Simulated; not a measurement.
# CdO5: from a guess to a relaxed structure

The task: take a trial cell of CdO5 to zero force and stress.

Computed with an electronic-structure code (DFT PBE, scalar-relativistic, plane waves, PAW, unless a step's input says otherwise).

## Step 1: The system as given

The structure is hexagonal, space group P6/mmm (No. 191). The conventional cell has a = 4.110 Å, b = 4.110 Å, c = 5.713 Å, α = 90.00°, β = 90.00°, γ = 120.00°. Cd (site symmetry 6/mmm) is surrounded by 6 O at 2.05 Å. O (site symmetry -6m2) has 3 O at 2.37 Å as nearest neighbours. Around O (site symmetry mmm) lie 2 Cd at 2.05 Å and 4 O at 2.05 Å.

Coordinates:

```
CELL_PARAMETERS angstrom
4.10978 0.00000 0.00000
-2.05489 3.55917 0.00000
0.00000 0.00000 5.71310
ATOMIC_POSITIONS crystal
Cd 0.00000 0.00000 0.50000
O 0.33333 0.66667 0.00000
O 0.66667 0.33333 0.00000
O 0.50000 0.00000 0.50000
O 0.00000 0.50000 0.50000
O 0.50000 0.50000 0.50000
```

A structure generator made this guess: random cell by space group and Wyckoff sites (P6/mmm, No. 191). The dimensions are guesses.

## Step 2: A first look at the guess

input.yaml

```yaml
crystal:
  lattice:
    - [4.10978106, 0.0, 0.0]
    - [-2.05489053, 3.55917481, 0.0]
    - [0.0, 0.0, 5.713098]
  atoms:
    - { symbol: Cd, position: [0.0, 0.0, 0.5] }
    - { symbol: O, position: [0.33333333, 0.66666667, 0.0] }
    - { symbol: O, position: [0.66666667, 0.33333333, 0.0] }
    - { symbol: O, position: [0.5, 0.0, 0.5] }
    - { symbol: O, position: [0.0, 0.5, 0.5] }
    - { symbol: O, position: [0.5, 0.5, 0.5] }
basis:
  ecutwfc: 420
kpoints:
  mp_grid: { grid: [6, 6, 4] }
hamiltonian:
  xc: pbe
scf:
  occupations: { method: gaussian, width: 0.1 }
  lower_state_search: "off"
output:
  forces: true
  stress: true
  eigenvalues: true
```

Launch:

```console
> dft run input.yaml --threads 1 --pin off --max-ram 2560MiB --backend cpu --events-out ev --progress --plain --runs-dir out
```

What it wrote, shortened:

```text
[...]
SCF converged after 8 iterations
Free energy (F): -11069.355868 eV
[...]
E sigma→0 (E₀):  -11069.327769 eV
Entropy (-TS):   -0.056198 eV (-9.366 meV/atom)
Fermi energy:    3.205863 eV
[...]
--- Forces (eV/Å), atoms counted from 1 ---
  atom   1  Cd     0.00000000     0.00000000     0.00000000
  atom   2  O      0.00000000     0.00000000     0.00000000
  atom   3  O      0.00000000    -0.00000000    -0.00000000
  atom   4  O     -0.00000000     0.00000000     0.00000000
  atom   5  O     -0.00000000     0.00000000     0.00000000
  atom   6  O      0.00000000     0.00000000     0.00000000
[...]
--- Stress (GPa, compression-positive) ---
        8.392626      -0.000000       0.000000
       -0.000000       8.392626       0.000000
        0.000000       0.000000       3.074517
  P = ⅓ Tr σ = 6.6199 GPa (66.199 kbar)
--- Band table (eV; the first three rows and the last of 21) ---
[...]
```

Wall time 3.8 s (1 thread of Intel Xeon at 2.70GHz, shared host); peak memory 0.37 GiB.

The probe gives pressure 6.6 GPa, largest force 0.00 eV/Å, gap on this mesh none (metal). A guess like this is first relaxed loosely on the coarse mesh.

## Step 3: Spin check on a coarse mesh

input.yaml

```yaml
crystal:
  lattice:
    - [4.10978106, 0.0, 0.0]
    - [-2.05489053, 3.55917481, 0.0]
    - [0.0, 0.0, 5.713098]
  atoms:
    - { symbol: Cd, position: [0.0, 0.0, 0.5] }
    - { symbol: O, position: [0.33333333, 0.66666667, 0.0], spin: 1.0 }
    - { symbol: O, position: [0.66666667, 0.33333333, 0.0], spin: 1.0 }
    - { symbol: O, position: [0.5, 0.0, 0.5], spin: 1.0 }
    - { symbol: O, position: [0.0, 0.5, 0.5], spin: 1.0 }
    - { symbol: O, position: [0.5, 0.5, 0.5], spin: 1.0 }
basis:
  ecutwfc: 420
kpoints:
  mp_grid: { grid: [6, 6, 4] }
hamiltonian:
  xc: pbe
scf:
  occupations: { method: gaussian, width: 0.1 }
  lower_state_search: "off"
output:
  forces: true
  stress: true
  eigenvalues: true
  populations: true
magnetization:
  spin_polarized: true
```

Launch:

```console
> dft run input.yaml --threads 1 --pin off --max-ram 2560MiB --backend cpu --events-out ev --progress --plain --runs-dir out
```

What it wrote, shortened:

```text
[...]
SCF converged after 22 iterations
an eigenvalue changed by more than its tolerance at an iteration that met the thresholds in force, so the SCF went on 1 time: the last check found none over its tolerance
Magnetization: 4.8696 μB (27.4348 up, 22.5652 down)
Absolute magnetization: 4.9170 μB (∫|ρ↑−ρ↓|, with the PAW one-centre terms)
[...]
        0.000000       0.000000      -0.043363
  P = ⅓ Tr σ = 13.3328 GPa (133.328 kbar)
--- Band table (eV; the first three rows and the last of 42) ---
[...]
--- Löwdin populations: 6 sites ---
  site symbol       q [e]    m [muB]
     0     Cd     18.2464     0.0608
     1      O      6.0833     1.9054
     2      O      6.0833     1.9054
     3      O      6.4802     0.3357
     4      O      6.4802     0.3357
     5      O      6.4802     0.3357
  spilling = 0.002928 (of n_electrons = 50.000000)
```

Run time: 13 s. Hardware: 1 thread of Intel Xeon at 2.70GHz, shared host; peak memory 0.42 GiB.

By site:

```
atom  moment in the atom's sphere (μB)  Löwdin electrons
 Cd1                              0.10             18.25
  O2                              1.79              6.08
  O3                              1.79              6.08
  O4                              0.32              6.48
  O5                              0.32              6.48
  O6                              0.32              6.48
```

The same cell is solved with trial moments on O. The largest site moment that stays is 1.79 μB and the cell's total 4.87 μB. The workflow keeps spin only above 0.25 μB on a site, so spin is kept from here on.

(Continued in part 2 of 4.)
